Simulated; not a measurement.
The system is TePt.

```
Pt Te
1.0
     3.95488    0.00000    0.00000
    -1.97744    3.42502    0.00000
     0.00000    0.00000    3.85976
Pt Te
1 1
Cartesian
  0.0000 0.0000 0.0000
  1.9774 1.1417 1.9299
```

Measurements of this composition are mostly on another form, of space group No. 166.

* Program: an electronic-structure code
* Task: relaxation of cell and atoms
* Functional: HSE03
* Potentials or basis: built-in PAW
* Cutoff: 420 eV (not typed: the program's choice for these potentials)
* k mesh: 4 × 4 × 4
* Occupations: fermi-dirac, width 0.05 eV
* Spin: no spin polarisation

At the start: volume 26.14 Å³/atom.

Q: Where does the relaxation end?

A: It ends after 6 steps and the volume is 21.93 Å³/atom (-16.1 %); space group P-6m2 (No. 187, to 0.05 Å).

Step by step:
```
step  energy change (eV)  largest force (eV/Å)  volume (Å³)
   1              0.0000                0.0000        52.28
   2             -0.4237                0.0000        46.80
   3             -0.5295                0.0000        43.23
   4             -0.5348                0.0000        43.97
   5             -0.5352                0.0000        43.86
   6             -0.5328                0.0000        43.86
```

Final structure:
```
Pt Te
1.0
     3.83533    0.00000    0.00000
    -1.91766    3.32149    0.00000
     0.00000    0.00000    3.44322
Pt Te
1 1
Direct
  0.00000 0.00000 0.00000
  0.66667 0.33333 0.50000
```

Caveat: the k mesh is coarse (spacing up to 0.46 Å⁻¹), so the values aren't converged, least of all with exact exchange; the volume moved by over 15 %; the plane-wave basis is chosen anew once the cell has moved, so the energies of steps on either side of that aren't comparable; the PAW data sets come from PBE, with cores solved anew for the run's functional, which leaves a small shift of forces and pressure.

Time and hardware: the HSE03 cell relaxation behind this (2 atoms in its input) took 34 s on one NVIDIA H100 GPU, with 2 threads of AMD EPYC 7R13 (Zen 3). The host was shared with other jobs. The program was a development build.
